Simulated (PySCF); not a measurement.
# C₅H₁₁FO: a tour of settings, part 2 of 2

PySCF 2.14.0. Atoms count from 0. The steps go on from the part before.

### Step 5. Indirect couplings: HCTH407/def2-SVP in water

Job settings and geometry (Å):

```
{"job": {"kind": "j", "xc": "HCTH407", "basis": "def2-SVP", "solvent": "water", "grid": 4}, "charge": 0, "multiplicity": 1}
C     -1.687153    -1.514225    -1.046746
O     -1.448362    -0.163289    -0.729822
C     -0.098612     0.178214    -0.482428
C     -0.023040     1.698824    -0.587852
C      0.375315    -0.333063     0.893938
C      1.642425     0.324940     1.415994
F      0.631082    -1.695782     0.792367
H     -1.529769    -2.176038    -0.190389
H     -1.043594    -1.844423    -1.870671
H     -2.729386    -1.570249    -1.355964
H      0.545804    -0.283424    -1.250288
H      1.005385     2.043442    -0.584076
H     -0.495693     2.003003    -1.517475
H     -0.567623     2.154082     0.234392
H     -0.445902    -0.238626     1.616146
H      2.423310     0.292224     0.659809
H      1.450605     1.353620     1.700774
H      1.986445    -0.222913     2.290634
```

Level: HCTH407/def2-SVP indirect spin-spin coupling, non-relativistic, IEF-PCM water.

The program printed:

```text
coarse grid: 14424 points
cycle   1  E = -371.6971924299  dE =  4.087e-01  |g| = 8.456e-01  |ddm| = 4.154e+00
cycle   2  E = -371.4462743840  dE =  2.509e-01  |g| = 1.430e+00  |ddm| = 2.894e+00
cycle   3  E = -371.8366970724  dE = -3.904e-01  |g| = 1.691e-01  |ddm| = 2.072e+00
cycle   4  E = -371.8426753629  dE = -5.978e-03  |g| = 5.169e-02  |ddm| = 2.081e-01
cycle   5  E = -371.8432856956  dE = -6.103e-04  |g| = 7.269e-03  |ddm| = 5.226e-02
cycle   6  E = -371.8432939102  dE = -8.215e-06  |g| = 4.196e-03  |ddm| = 1.140e-02
cycle   7  E = -371.8432979012  dE = -3.991e-06  |g| = 5.359e-04  |ddm| = 4.768e-03
final grid: 372928 points
cycle   8  E = -371.9008126529  dE = -9.376e-05  |g| = 1.250e-02  |ddm| = 5.775e-02
cycle   9  E = -371.9007565539  dE =  5.610e-05  |g| = 2.144e-02  |ddm| = 3.218e-02
cycle  10  E = -371.9008429385  dE = -8.638e-05  |g| = 1.887e-03  |ddm| = 2.133e-02
cycle  11  E = -371.9008437142  dE = -7.756e-07  |g| = 2.944e-04  |ddm| = 2.640e-03
cycle  12  E = -371.9008437286  dE = -1.446e-08  |g| = 1.236e-04  |ddm| = 3.409e-04
cycle  13  E = -371.9008437313  dE = -2.714e-09  |g| = 3.562e-05  |ddm| = 1.358e-04
cycle  14  E = -371.9008437316  dE = -2.667e-10  |g| = 6.079e-06  |ddm| = 4.212e-05
converged SCF energy = -371.9008437316

Indirect spin-spin couplings (Hz)
  i      j    bonds     total        FC       PSO       DSO        SD
  0 C    1 O    1     21.942    22.830    -0.761    -0.127         -
  0 C    2 C    2     -3.925    -3.663    -0.252    -0.009         -
  0 C    3 C    3      7.943     7.987     0.046    -0.090         -
  0 C    4 C    3     -0.532    -0.531    -0.012     0.011         -
  0 C    5 C    4     -0.260    -0.239     0.042    -0.063         -
  0 C    6 F    4     14.076    14.465    -0.280     0.156    -0.266
  0 C    7 H    1    176.816   175.974    -0.044     0.886         -
  0 C    8 H    1    169.934   169.060     0.020     0.854         -
  0 C    9 H    1    182.754   181.919     0.042     0.793         -
  0 C   10 H    3      3.741     3.665    -0.051     0.127         -
  0 C   11 H    4      1.382     1.495     0.257    -0.370         -
  0 C   12 H    4     -0.253    -0.160     0.155    -0.247         -
  0 C   13 H    4     -0.553    -0.446     0.238    -0.344         -
  1 O    2 C    1     19.565    19.764    -0.031    -0.168         -
  1 O    3 C    2    -17.327   -17.422     0.117    -0.023         -
  1 O    4 C    2     -3.865    -4.158     0.323    -0.031         -
  1 O    5 C    3     -2.085    -2.187     0.069     0.034         -
  1 O    6 F    3      0.539    -0.101     0.391     0.017     0.233
  1 O    7 H    2     -1.956    -1.488    -0.561     0.093         -
  1 O    8 H    2     -1.164    -0.576    -0.693     0.105         -
  1 O    9 H    2    -11.636   -10.961    -0.723     0.048         -
  1 O   10 H    2     -0.524    -0.106    -0.451     0.033         -
  1 O   11 H    3    -14.888   -15.004    -0.110     0.227         -
  1 O   12 H    3     -3.971    -3.869     0.011    -0.113         -
  1 O   13 H    3     -1.651    -1.499    -0.098    -0.054         -
  1 O   14 H    3     -2.826    -2.799     0.109    -0.136         -
  1 O   15 H    4      0.155     0.071    -0.057     0.142         -
  1 O   16 H    4      0.222     0.150    -0.031     0.102         -
  1 O   17 H    4     -0.215    -0.296    -0.091     0.172         -
  2 C    3 C    1     80.569    81.022    -0.716     0.263         -
  2 C    4 C    1     83.840    84.730    -1.234     0.344         -
  2 C    5 C    2      1.823     1.863    -0.086     0.046         -
  2 C    6 F    2     38.401    38.307    -0.973     0.170     0.897
  2 C    7 H    3     -0.155    -0.077    -0.068    -0.010         -
  2 C    8 H    3      2.738     2.712    -0.102     0.127         -
  2 C    9 H    3     10.868    11.095     0.297    -0.523         -
  2 C   10 H    1    162.026   161.007    -0.362     1.382         -
  2 C   11 H    2     -2.624    -2.690     0.029     0.036         -
  2 C   12 H    2     -8.423    -8.444    -0.020     0.041         -
  2 C   13 H    2     -9.028    -8.999    -0.077     0.049         -
  2 C   14 H    2     -6.626    -6.622    -0.156     0.152         -
  2 C   15 H    3      3.565     3.427    -0.079     0.217         -
  2 C   16 H    3     -0.230    -0.249    -0.046     0.065         -
  2 C   17 H    3      8.474     8.577     0.234    -0.337         -
  3 C    4 C    2      3.275     3.278    -0.060     0.056         -
  3 C    5 C    3      1.322     1.319    -0.031     0.035         -
  3 C    6 F    3     23.646    24.057    -0.605    -0.280     0.474
  3 C    7 H    4     -0.411    -0.312     0.235    -0.333         -
  3 C    8 H    4     -0.464    -0.402     0.159    -0.220         -
  3 C    9 H    4     -0.492    -0.407     0.227    -0.313         -
  3 C   10 H    2     -5.906    -5.856    -0.007    -0.043         -
  3 C   11 H    1    154.873   153.367     0.739     0.767         -
  3 C   12 H    1    156.102   154.577     0.760     0.765         -
  3 C   13 H    1    151.125   149.581     0.750     0.794         -
  3 C   14 H    3      0.168     0.157     0.044    -0.033         -
  3 C   16 H    4      0.852     0.721    -0.151     0.282         -
  3 C   17 H    4      0.948     1.010     0.238    -0.300         -
  4 C    5 C    1     79.580    80.317    -1.000     0.263         -
  4 C    6 F    1   -277.771  -322.258    26.035     1.014    17.438
  4 C    7 H    4      0.892     0.859    -0.195     0.229         -
  4 C    8 H    4      0.658     0.696     0.064    -0.102         -
  4 C    9 H    4     -0.538    -0.426     0.187    -0.299         -
  4 C   10 H    2     -7.471    -7.468    -0.189     0.187         -
  4 C   11 H    3     -0.248    -0.293    -0.058     0.102         -
  4 C   12 H    3      9.695     9.766     0.257    -0.328         -
  4 C   13 H    3      3.488     3.301    -0.054     0.241         -
  4 C   14 H    1    180.720   180.100    -0.733     1.353         -
  4 C   15 H    2     -9.345    -9.220    -0.163     0.038         -
  4 C   16 H    2     -1.756    -1.828     0.024     0.048         -
  4 C   17 H    2     -8.787    -8.722    -0.088     0.023         -
  5 C    6 F    2     49.237    50.378    -1.644     0.003     0.500
  5 C    9 H    5      0.306     0.397     0.214    -0.305         -
  5 C   10 H    3      0.211     0.195     0.025    -0.009         -
  5 C   11 H    4      0.586     0.447    -0.158     0.298         -
  5 C   12 H    4      0.899     0.960     0.236    -0.298         -
  5 C   14 H    2     -2.961    -2.849    -0.024    -0.088         -
  5 C   15 H    1    152.787   151.239     0.759     0.789         -
  5 C   16 H    1    152.513   150.994     0.757     0.761         -
  5 C   17 H    1    156.667   155.111     0.796     0.759         -
  6 F    7 H    5      8.015     8.261    -2.391     1.818     0.327
  6 F    9 H    5      7.065     7.294     0.697    -1.004     0.077
  6 F   10 H    3     22.689    21.867     0.561     0.739    -0.478
  6 F   11 H    4     -2.172    -1.580     0.479    -0.915    -0.156
  6 F   12 H    4      3.685     4.025     0.855    -1.323     0.128
  6 F   13 H    4     -1.891    -1.270     0.399    -1.137     0.117
  6 F   14 H    2     49.564    45.137     7.954    -0.467    -3.060
  6 F   15 H    3      6.481     5.443     1.449    -0.190    -0.221
  6 F   16 H    3     62.682    64.366     0.415    -1.896    -0.203
  6 F   17 H    3     19.941    18.986     1.196     0.241    -0.483
  7 H    8 H    2     -6.035    -5.603     1.634    -2.067         -
  7 H    9 H    2     -8.062    -7.533     1.806    -2.335         -
  7 H   10 H    4      0.386     0.510     0.247    -0.372         -
  7 H   11 H    5     -0.530    -0.127     0.914    -1.317         -
  7 H   12 H    5     -0.444    -0.009     0.958    -1.393         -
  7 H   13 H    5     -0.335    -0.013     0.674    -0.996         -
  7 H   14 H    5      0.549     0.222    -0.843     1.169         -
  7 H   15 H    6     -0.224     0.050     0.552    -0.825         -
  7 H   16 H    6     -0.284     0.010     0.633    -0.927         -
  7 H   17 H    6     -0.197     0.028     0.432    -0.657         -
  8 H    9 H    2     -8.626    -8.033     1.845    -2.437         -
  8 H   10 H    4      1.098     0.367    -1.541     2.272         -
  8 H   11 H    5     -0.423    -0.154     0.612    -0.882         -
  8 H   12 H    5     -0.151    -0.010     0.217    -0.357         -
  8 H   13 H    5     -0.362     0.067     0.950    -1.379         -
  8 H   14 H    5     -0.347     0.041     0.836    -1.224         -
  8 H   16 H    6     -0.313    -0.002     0.720    -1.031         -
  8 H   17 H    6     -0.287     0.007     0.654    -0.948         -
  9 H   10 H    4     -1.007    -0.477     1.074    -1.604         -
  9 H   11 H    5     -0.466    -0.036     0.979    -1.409         -
  9 H   12 H    5     -0.213     0.028     0.433    -0.673         -
  9 H   13 H    5     -0.322    -0.003     0.677    -0.996         -
  9 H   14 H    5     -0.193     0.065     0.521    -0.778         -
  9 H   15 H    6     -0.349    -0.005     0.771    -1.115         -
  9 H   16 H    6     -0.336    -0.013     0.731    -1.055         -
  9 H   17 H    6     -0.325     0.012     0.759    -1.095         -
 10 H   11 H    3      1.968     1.851    -0.074     0.191         -
 10 H   12 H    3      1.987     2.028     0.211    -0.252         -
 10 H   13 H    3      7.642     8.499     1.711    -2.569         -
 10 H   14 H    3      3.255     4.093     1.592    -2.431         -
 10 H   15 H    4      0.417    -0.027    -0.871     1.315         -
 10 H   17 H    4     -0.414    -0.023     0.932    -1.323         -
 11 H   12 H    2    -10.944   -10.471     1.971    -2.443         -
 11 H   13 H    2    -10.027    -9.566     1.953    -2.414         -
 11 H   15 H    5      0.349    -0.185    -1.210     1.744         -
 11 H   16 H    5      0.152    -0.436    -1.290     1.878         -
 12 H   13 H    2    -10.409   -10.017     1.896    -2.288         -
 12 H   14 H    4     -0.507    -0.117     0.984    -1.374         -
 12 H   15 H    5     -0.330    -0.086     0.649    -0.893         -
 12 H   17 H    5     -0.288     0.150     1.112    -1.550         -
 13 H   14 H    4      0.471     0.047    -0.770     1.193         -
 13 H   16 H    5      0.396    -0.106    -1.139     1.641         -
 13 H   17 H    5     -0.340    -0.082     0.671    -0.929         -
 14 H   15 H    3      7.844     8.761     1.742    -2.658         -
 14 H   16 H    3      1.374     1.291     0.033     0.051         -
 14 H   17 H    3      2.059     2.124     0.253    -0.318         -
 15 H   16 H    2    -10.175    -9.716     1.964    -2.424         -
 15 H   17 H    2    -10.017    -9.614     1.924    -2.327         -
 16 H   17 H    2    -11.195   -10.735     1.985    -2.445         -
```

Run time: 32 s. Hardware: 1 thread of Arm Neoverse V1, shared host; peak memory 0.65 GiB.

The basis is not made for couplings: without tight functions at the nuclei these values are rough.

Key values: J(C4,F6) -277.8 Hz, J(C4,H14) 180.7 Hz, J(C0,H7) 176.5 Hz (means over like pairs).

### Step 6. NMR shieldings: WP04/pcSseg-1

The job, as its differences from that of step 5:

```diff
@@ -1,2 +1,2 @@
-{"job": {"kind": "j", "xc": "HCTH407", "basis": "def2-SVP", "solvent": "water", "grid": 4}, "charge": 0, "multiplicity": 1}
+{"job": {"kind": "nmr", "xc": "WP04", "basis": "pcSseg-1", "pop": true, "grid": 0, "scf": {"max_cycle": 95}}, "charge": 0, "multiplicity": 1}
 C     -1.687153    -1.514225    -1.046746
```

Method: GIAO WP04/pcSseg-1 NMR shielding, non-relativistic, gas phase.

The program printed:

```text
final grid: 14424 points
cycle   1  E = -380.2034176514  dE =  5.394e-01  |g| = 1.152e+00  |ddm| = 3.561e+00
cycle   2  E = -379.8600618444  dE =  3.434e-01  |g| = 1.804e+00  |ddm| = 2.400e+00
cycle   3  E = -380.4244447363  dE = -5.644e-01  |g| = 2.244e-01  |ddm| = 1.802e+00
cycle   4  E = -380.4340314508  dE = -9.587e-03  |g| = 6.526e-02  |ddm| = 1.920e-01
cycle   5  E = -380.4349416189  dE = -9.102e-04  |g| = 1.238e-02  |ddm| = 4.943e-02
cycle   6  E = -380.4349589932  dE = -1.737e-05  |g| = 6.854e-03  |ddm| = 1.119e-02
cycle   7  E = -380.4349674991  dE = -8.506e-06  |g| = 6.856e-04  |ddm| = 5.145e-03
cycle   8  E = -380.4349675621  dE = -6.299e-08  |g| = 3.793e-04  |ddm| = 7.855e-04
cycle   9  E = -380.4349675935  dE = -3.138e-08  |g| = 2.238e-05  |ddm| = 2.769e-04
cycle  10  E = -380.4349675936  dE = -9.618e-11  |g| = 9.454e-06  |ddm| = 2.797e-05
converged SCF energy = -380.4349675936

GIAO shielding tensors (ppm)
atom      isotropic    diamagn.    paramagn.     s11        s22        s33       span
  0 C      112.290     244.468    -132.178     82.015     88.423    166.432     84.417
  1 O      265.262     400.367    -135.106    230.786    248.554    316.445     85.659
  2 C       87.767     249.637    -161.870     70.240     70.961    122.099     51.859
  3 C      153.997     249.658     -95.661    134.585    156.734    170.673     36.089
  4 C       70.620     248.016    -177.396     35.375     59.021    117.463     82.089
  5 C      153.449     249.712     -96.263    135.496    154.961    169.889     34.394
  6 F      363.453     480.099    -116.646    330.653    366.716    392.990     62.337
  7 H       28.026      31.002      -2.975     23.636     27.423     33.019      9.383
  8 H       28.785      30.304      -1.519     25.659     26.359     34.338      8.680
  9 H       28.402      28.387       0.015     24.570     26.018     34.618     10.048
 10 H       28.557      34.558      -6.001     27.345     28.025     30.303      2.957
 11 H       31.115      31.713      -0.598     26.734     30.483     36.130      9.397
 12 H       30.673      30.239       0.434     26.626     28.986     36.407      9.781
 13 H       31.000      32.017      -1.017     28.158     29.172     35.670      7.512
 14 H       27.221      32.928      -5.707     26.210     26.728     28.725      2.515
 15 H       30.712      31.486      -0.774     27.539     29.458     35.139      7.600
 16 H       30.978      30.919       0.059     26.713     30.368     35.851      9.138
 17 H       30.463      28.512       1.951     26.680     28.319     36.389      9.708
```

It took 20 s on 1 thread of Arm Neoverse V1, shared host; peak memory 0.93 GiB.

A normal end doesn't make this result sound: grid level 0 is too coarse.

### Step 7. Run by run: spin-spin couplings

Couplings (Hz), each a mean over the pairs like the one named, with basis size and wall time:

| run | C4–F6 | C4–H14 | C2–H10 | C0–H7 | C3–H11 | C5–H15 | F6–H14 | functions | time |
| --- | --- | --- | --- | --- | --- | --- | --- | --- | --- |
| KT2/pcseg-1 | -178.8 | 156.7 | 147.6 | 140.4 | 133.6 | 133.1 | 46.0 | 153 | 30 s |
| HCTH407/def2-SVP in water | -277.8 | 180.7 | 162.0 | 176.5 | 154.0 | 154.0 | 49.6 | 153 | 32 s |

### Step 8. What came out

The summary covers parts 1 to 2.

```
                                   quantity                                            value
           lowest singlet (B3LYP/def2-SVPD)                      6.85 eV (181 nm), f = 0.005
   brightest single state of those computed                     state 20, 9.59 eV, f = 0.051
largest coupling of the table (KT2/pcseg-1)                         1J(C,F) C4–F6, -178.8 Hz
    range of J(C4,F6), mean over like pairs                              -277.8 to -178.8 Hz
              property runs in this session  5, of which 0 failed and 2 gave unsound results
```

Single values in the summary come from the first run of each kind that ended normally (B3LYP/def2-SVPD; KT2/pcseg-1), which need not be the best level. The first singlet state (HOMO→LUMO 0.90, HOMO→LUMO+1 0.08) lies at 6.85 eV and is weak; of the 25 states computed, the strongest absorption comes from states 20 to 21 together at 9.59 eV. States above −ε(HOMO) lie where TDDFT describes them poorly and they hang on the basis; the brightest is among them. Of the pairs tabulated at KT2/pcseg-1, C4–F6 couples most strongly (-178.8 Hz; Fermi contact -225.5 Hz). Couplings across rotatable bonds belong to this one conformer; where others are populated, the observed values are averages. The coupling C4–F6, as a mean over pairs of its kind, runs from -277.8 Hz (HCTH407/def2-SVP in water) to -178.8 Hz (KT2/pcseg-1). Couplings from bases without tight functions are rough.
